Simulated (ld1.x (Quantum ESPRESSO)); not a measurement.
# A TM potential for protactinium, from input to tests, part 2 of 2

Task: generate the file, and judge it by its errors in other configurations, its logarithmic derivatives, its ghosts and its cutoff.

ld1.x (Quantum ESPRESSO) 7.5; LDA (PW92), scalar-relativistic. Step numbers count through all parts.

### 3 Testing the new file in other configurations

Pa.test.in

```
 &input
   title='Pa', zed=91., rel=1, dft='PW', iswitch=2,
   config='[Rn] 5f2 6d1 7s2 7p0'
 /
 &test
   file_pseudo='Pa.UPF', nconf=10,
   configts(1)='5f2 6d1 7s2 7p0',
   configts(2)='5f2 6d1 7s1 7p0',
   configts(3)='5f2 6d1 7s0 7p0',
   configts(4)='5f2 6d0 7s0 7p0',
   configts(5)='5f2 6d2 7s0 7p0',
   configts(6)='5f2 6d1.5 7s1.5 7p0',
   configts(7)='5f3 6d0 7s2 7p0',
   configts(8)='5f2 6d1 7s1 7p1',
   configts(9)='5f2 6d1 7s2 7p0', lsdts(9)=1,
   configts(10)='5f2 6d1 7s1 7p0', lsdts(10)=1
 /
```

Started as:

```sh
$ ld1.x < Pa.test.in > Pa.test.out
```

Pa.test.out, the pseudopotential blocks, each with the warnings that came before it:

```text
     ---------------------- Testing the pseudopotential ----------------------

     Pa
     scalar relativistic calculation

     atomic number is 91.00   valence charge is  5.00
     dft =PW   lsd =0 sic =0 latt =0  beta=0.20 tr2=1.0E-14
     mesh =1291 r(mesh) = 100.90107 xmin = -7.00 dx = 0.01250

     n l     nl             e AE (Ry)        e PS (Ry)    De AE-PS (Ry)
     4 3     5F   1( 2.00)       -0.18363       -0.18358       -0.00004
     3 2     6D   1( 1.00)       -0.18387       -0.18387       -0.00000
     1 0     7S   1( 2.00)       -0.31746       -0.31746       -0.00000
     2 1     7P   1( 0.00)       -0.09093       -0.09093       -0.00000

     eps = 5.6E-15  iter =  7

     Etot =  -54384.510512 Ry,  -27192.255256 Ha, -739938.960666 eV
     Etotps =   -12.243041 Ry,      -6.121521 Ha,    -166.575061 eV

     Ekin =      21.012346 Ry,      10.506173 Ha,     285.887534 eV
     Encl =     -20.743365 Ry,     -10.371683 Ha,    -282.227862 eV
     Ehrt =       7.899296 Ry,       3.949648 Ha,     107.475391 eV
     Ecxc =      -6.893640 Ry,      -3.446820 Ha,     -93.792750 eV
     (Ecc =      -3.500068 Ry,      -1.750034 Ha,     -47.620856 eV)
     Epseu=     -13.517678 Ry,      -6.758839 Ha,    -183.917374 eV

     ---------------------- End of pseudopotential test ----------------------

     BEWARE! Errors in PS-KS equations
     Warning: n=1, l=0 expected 0 nodes, found 1
     Warning: n=2, l=1 expected 0 nodes, found 1
     Warning: n=4, l=3 expected 0 nodes, found 1
     ---------------------- Testing the pseudopotential ----------------------

     Pa
     [...]
     n l     nl             e AE (Ry)        e PS (Ry)    De AE-PS (Ry)
     4 3     5F   1( 2.00)       -0.62294       -1.13244        0.50950  !
     3 2     6D   1( 1.00)       -0.58956       -1.05223        0.46267  !
     1 0     7S   1( 1.00)       -0.69010       -0.74047        0.05037  !
     2 1     7P   1( 0.00)       -0.39981       -0.39981        0.00000

     eps = 1.4E-15  iter = 31

     Etot =  -54384.010726 Ry,  -27192.005363 Ha, -739932.160734 eV
     Etotps =   -11.589260 Ry,      -5.794630 Ha,    -157.679913 eV
     dEtot_ae =       0.499786 Ry
     dEtot_ps =       0.653781 Ry,   Delta E=      -0.153996 Ry

     [...]
     ---------------------- End of pseudopotential test ----------------------

     ---------------------- Testing the pseudopotential ----------------------

     Pa
     [...]
     n l     nl             e AE (Ry)        e PS (Ry)    De AE-PS (Ry)
     4 3     5F   1( 2.00)       -1.12597       -1.13244        0.00646  !
     3 2     6D   1( 1.00)       -1.04472       -1.05223        0.00751  !
     1 0     7S   1( 0.00)       -1.09314       -1.09314        0.00000
     2 1     7P   1( 0.00)       -0.73785       -0.80501        0.06716  !

     eps = 1.2E-15  iter =  7

     Etot =  -54383.120593 Ry,  -27191.560297 Ha, -739920.049863 eV
     Etotps =   -10.848790 Ry,      -5.424395 Ha,    -147.605314 eV
     dEtot_ae =       1.389918 Ry
     dEtot_ps =       1.394251 Ry,   Delta E=      -0.004332 Ry

     [...]
     ---------------------- End of pseudopotential test ----------------------

     ---------------------- Testing the pseudopotential ----------------------

     Pa
     [...]
     n l     nl             e AE (Ry)        e PS (Ry)    De AE-PS (Ry)
     4 3     5F   1( 2.00)       -1.80165       -1.84808        0.04644  !
     3 2     6D   1( 0.00)       -1.62393       -1.65377        0.02984  !
     1 0     7S   1( 0.00)       -1.58192       -1.97664        0.39472  !
     2 1     7P   1( 0.00)       -1.14698       -1.48537        0.33839  !

     eps = 2.5E-15  iter =  5

     Etot =  -54381.791255 Ry,  -27190.895627 Ha, -739901.963290 eV
     Etotps =    -9.501792 Ry,      -4.750896 Ha,    -129.278473 eV
     dEtot_ae =       2.719257 Ry
     dEtot_ps =       2.741249 Ry,   Delta E=      -0.021992 Ry

     [...]
     ---------------------- End of pseudopotential test ----------------------

     ---------------------- Testing the pseudopotential ----------------------

     Pa
     [...]
     n l     nl             e AE (Ry)        e PS (Ry)    De AE-PS (Ry)
     4 3     5F   1( 2.00)       -0.54044       -0.52787       -0.01257  !
     3 2     6D   1( 2.00)       -0.53419       -0.53351       -0.00069
     1 0     7S   1( 0.00)       -0.64909       -0.65024        0.00115
     2 1     7P   1( 0.00)       -0.37148       -0.37444        0.00296

     eps = 4.4E-16  iter =  7

     Etot =  -54383.902927 Ry,  -27191.951464 Ha, -739930.694062 eV
     Etotps =   -11.633743 Ry,      -5.816872 Ha,    -158.285137 eV
     dEtot_ae =       0.607584 Ry
     dEtot_ps =       0.609298 Ry,   Delta E=      -0.001714 Ry

     [...]
     ---------------------- End of pseudopotential test ----------------------

     ---------------------- Testing the pseudopotential ----------------------

     Pa
     [...]
     n l     nl             e AE (Ry)        e PS (Ry)    De AE-PS (Ry)
     4 3     5F   1( 2.00)       -0.15416       -0.15667        0.00251
     3 2     6D   1( 1.50)       -0.16660       -0.16818        0.00158
     1 0     7S   1( 1.50)       -0.30598       -0.30727        0.00129
     2 1     7P   1( 0.00)       -0.08641       -0.08709        0.00068

     eps = 7.4E-15  iter = 10

     Etot =  -54384.442321 Ry,  -27192.221161 Ha, -739938.032885 eV
     Etotps =   -12.174927 Ry,      -6.087464 Ha,    -165.648324 eV
     dEtot_ae =       0.068191 Ry
     dEtot_ps =       0.068114 Ry,   Delta E=       0.000077 Ry

     [...]
     ---------------------- End of pseudopotential test ----------------------

     BEWARE! Errors in PS-KS equations
     ---------------------- Testing the pseudopotential ----------------------

     Pa
     [...]
     n l     nl             e AE (Ry)        e PS (Ry)    De AE-PS (Ry)
     4 3     5F   1( 3.00)       -0.02632       -0.00008       -0.02623  !
     3 2     6D   1( 0.00)       -0.13961       -0.18149        0.04188  !
     1 0     7S   1( 2.00)       -0.29358       -0.29358        0.00000
     2 1     7P   1( 0.00)       -0.08484       -0.08484        0.00000

     eps = 5.3E-15  iter = 36

     Etot =  -54384.452068 Ry,  -27192.226034 Ha, -739938.165498 eV
     Etotps =    -4.087484 Ry,      -2.043742 Ha,     -55.613050 eV
     dEtot_ae =       0.058444 Ry
     dEtot_ps =       8.155557 Ry,   Delta E=      -8.097114 Ry

     [...]
     ---------------------- End of pseudopotential test ----------------------

     BEWARE! Errors in PS-KS equations
     ---------------------- Testing the pseudopotential ----------------------

     Pa
     [...]
     n l     nl             e AE (Ry)        e PS (Ry)    De AE-PS (Ry)
     4 3     5F   1( 2.00)       -0.28052       -0.05736       -0.22316  !
     3 2     6D   1( 1.00)       -0.26097       -0.16966       -0.09130  !
     1 0     7S   1( 1.00)       -0.37963       -0.37963        0.00000
     2 1     7P   1( 1.00)       -0.13784       -0.23418        0.09634  !

     eps = 8.3E-15  iter = 37

     Etot =  -54384.276989 Ry,  -27192.138495 Ha, -739935.783428 eV
     Etotps =    -4.451426 Ry,      -2.225713 Ha,     -60.564736 eV
     dEtot_ae =       0.233523 Ry
     dEtot_ps =       7.791615 Ry,   Delta E=      -7.558093 Ry

     [...]
     ---------------------- End of pseudopotential test ----------------------

     BEWARE! Errors in PS-KS equations
     ---------------------- Testing the pseudopotential ----------------------

     Pa
     [...]
     n l     nl             e AE (Ry)        e PS (Ry)    De AE-PS (Ry)
     4 3     5F   1( 2.00)       -0.21353       -0.16257       -0.05096  !
     3 2     6D   1( 1.00)       -0.20448       -0.17508       -0.02941  !
     1 0     7S   1( 1.00)       -0.33207       -0.33207        0.00000
     2 1     7P   1( 0.00)       -0.09711       -0.09711        0.00000
     4 3     5F   2( 0.00)       -0.13420       -0.13420        0.00000
     3 2     6D   2( 0.00)       -0.15246       -0.15792        0.00546  !
     1 0     7S   2( 1.00)       -0.29530       -0.49906        0.20376  !
     2 1     7P   2( 0.00)       -0.08136       -0.08136        0.00000

     eps = 5.6E-15  iter = 43

     Etot =  -54384.563205 Ry,  -27192.281603 Ha, -739939.677599 eV
     Etotps =    -4.882690 Ry,      -2.441345 Ha,     -66.432384 eV
     dEtot_ae =      -0.052694 Ry
     dEtot_ps =       7.360351 Ry,   Delta E=      -7.413045 Ry

     [...]
     ---------------------- End of pseudopotential test ----------------------

     BEWARE! Errors in PS-KS equations
     ---------------------- Testing the pseudopotential ----------------------

     Pa
     [...]
     n l     nl             e AE (Ry)        e PS (Ry)    De AE-PS (Ry)
     4 3     5F   1( 2.00)       -0.65680       -0.41215       -0.24465  !
     3 2     6D   1( 1.00)       -0.62380       -0.17508       -0.44872  !
     1 0     7S   1( 1.00)       -0.72166       -0.90342        0.18176  !
     2 1     7P   1( 0.00)       -0.41992       -0.41992        0.00000
     4 3     5F   2( 0.00)       -0.56637       -0.56637        0.00000
     3 2     6D   2( 0.00)       -0.52933       -0.61350        0.08417  !
     1 0     7S   2( 0.00)       -0.63132       -0.63132        0.00000
     2 1     7P   2( 0.00)       -0.35730       -0.35730        0.00000

     eps = 7.1E-15  iter = 40

     Etot =  -54384.100534 Ry,  -27192.050267 Ha, -739933.382633 eV
     Etotps =    -5.454145 Ry,      -2.727073 Ha,     -74.207428 eV
     dEtot_ae =       0.409978 Ry
     dEtot_ps =       6.788896 Ry,   Delta E=      -6.378918 Ry

     [...]
     ---------------------- End of pseudopotential test ----------------------
```


Excitation and ionisation energies from 5f2 6d1 7s2 7p0, with the error of the potential. The frozen-core shift comes from a second all-electron run, not shown, with the core orbitals held at their reference shape; it is that run's ΔE less the relaxed one.

| valence configuration | charge | ΔE all-electron (eV) | error AE − PS (meV) | frozen-core shift (meV) |
| --- | --- | --- | --- | --- |
| 5f2 6d1 7s0 7p0 | +2 | 18.911 | -59 | +56 |
| 5f2 6d0 7s0 7p0 | +3 | 36.997 | -299 | +347 |
| 5f2 6d2 7s0 7p0 | +1 | 8.267 | -23 | +10 |
| 5f2 6d1.5 7s1.5 7p0 | 0 | 0.928 | +1.0 | +2.8 |

### 4 Scattering by logarithmic derivatives

Taken from the files of the generation run. The phase is arctan(r·u′/u) with u = r·R, unwrapped, with energies in Ry. A pole is an energy at which the radial function vanishes at the test radius. The pseudo phase is shifted by a multiple of π to meet the all-electron one at the reference energy. Levels narrower than the energy grid can be missing from the poles. The last column is the largest difference on the grid between −1 and +1 Ry.

```tsv
channel	radius (bohr)	reference (Ry)	poles AE	poles PS	window around the reference with phases within 0.05 rad (Ry)	largest difference near zero (rad)
s	4.52	-0.32	0.18, 3.19	-0.27, 0.22, 3.06	below -0.3	3.125
p	4.52	-0.09	-1.64, 0.94, 4.25	0.19, 1.16, 4.00	-1.6 to 0.0	3.087
d	4.52	-0.18	0.01, 2.24	0.01, 2.20	below 0.9	0.036
f	4.52	-0.18	-0.16, 1.58, 4.31	-0.16, 1.65, 4.76	below 0.6	0.075
```

Phases (rad) along the scan:

| E (Ry) | s AE | s PS | d AE | d PS |
| --- | --- | --- | --- | --- |
| -2.00 | 1.391 | 1.390 | 1.409 | 1.409 |
| -1.52 | 1.351 | 1.350 | 1.382 | 1.382 |
| -1.04 | 1.262 | 1.258 | 1.333 | 1.333 |
| -0.56 | 0.775 | 0.752 | 1.183 | 1.182 |
| -0.08 | -1.408 | -4.533 | -1.433 | -1.433 |
| 0.40 | -1.646 | -4.768 | -1.829 | -1.831 |
| 0.88 | -1.804 | -4.904 | -2.695 | -2.730 |
| 1.36 | -2.398 | -5.264 | -4.422 | -4.434 |
| 1.84 | -4.324 | -7.325 | -4.637 | -4.644 |
| 2.32 | -4.585 | -7.714 | -4.724 | -4.731 |
| 2.80 | -4.670 | -7.817 | -4.794 | -4.808 |
| 3.28 | -4.721 | -7.885 | -4.905 | -4.951 |
| 3.76 | -4.767 | -7.974 | -5.457 | -6.251 |
| 4.24 | -4.825 | -8.470 | -7.511 | -7.629 |
| 4.72 | -4.952 | -10.782 | -7.730 | -7.766 |

### 5 Plane-wave convergence, by spherical Bessel functions

A separate test, outside the generator: the pseudo-atom's Hamiltonian at the reference potential is diagonalised in spherical Bessel functions j_l(qr) that vanish at 20 bohr, with q² up to the cutoff.

All-electron valence levels (Ry): 7s -0.3175, 7p -0.0909, 5f -0.1836, 6d -0.1839. The lowest levels of each channel (Ry) by cutoff; the last column sums, over occupied levels, occupation times the distance from the level at 400 Ry. A positive value at high cutoff is not a bound level.

```
cutoff (Ry)     s #1     p #1     f #1     d #1  Σ f·Δε (mRy)
          8  -0.3164  -0.0908   0.0947  -0.1818         560.9
         15  -0.3170  -0.0909   0.0947  -0.1834         558.0
         25  -0.3173  -0.0909   0.0946  -0.1839         556.6
         40  -0.3174  -0.0909   0.0940  -0.1839         555.3
         50  -0.3175  -0.0909   0.0808  -0.1839         528.8
         70  -0.3175  -0.0909  -0.1217  -0.1839         123.8
        100  -0.3175  -0.0909  -0.1818  -0.1839           3.7
        110  -0.3175  -0.0909  -0.1831  -0.1839           0.9
        140  -0.3175  -0.0909  -0.1835  -0.1839           0.1
        400  -0.3175  -0.0909  -0.1836  -0.1839           0.0
```

The sum stays within 10 mRy from 100 Ry and within 1 mRy from 110 Ry. The sum leaves out empty levels, which can need more. Ghost test: no level below the all-electron spectrum of its channel (s, p, f, d tested).

### 6 Results

The summary covers parts 1 to 2.

```
                                                quantity                                                                     value
               cutoffs for 10 and 1 mRy, occupied levels                                                         100 Ry and 110 Ry
                                            bound ghosts  none below the valence levels; a pole at negative energy in s is suspect
                            largest test error (AE − PS)                          -299 meV, for 5f2 6d0 7s0 7p0 (5 tests unsolved)
largest phase difference near zero energy, channels read                                                                 3.125 rad
```

**Reading.** By total energies transferability is poor: the largest error is 299 meV on 37.0 eV, for 5f2 6d0 7s0 7p0. Freezing the core accounts for most of it. Of the tests 5 gave no usable energy difference, which is a warning in itself. By its cutoff, 100 Ry for the looser tolerance, it is hard. The slowest occupied level is 5f: taken alone it needs 110 Ry to come within 1 mRy, against 10 Ry for 7s. The ghost test, which looks below the valence levels, finds nothing, but the pseudo curve has an extra pole at negative energy (s at -0.27 Ry): a spurious bound state among the atom's levels is likely, and the file can't be cleared. Near zero energy the largest phase difference among the channels read is 3.12 rad, in the s channel. A step near π is an extra or missing state, not a misfit of shape. The pseudo curves have poles with no partner nearby in the atom's: s at -0.27 Ry, p at 0.19 Ry. At positive energy that is a spurious or a displaced resonance. These are tests on the free atom; a crystal test is still owed.

Run time: the calculation behind this took 6.8 s of wall time on one thread of Arm Neoverse V1. The machine was shared with other jobs.
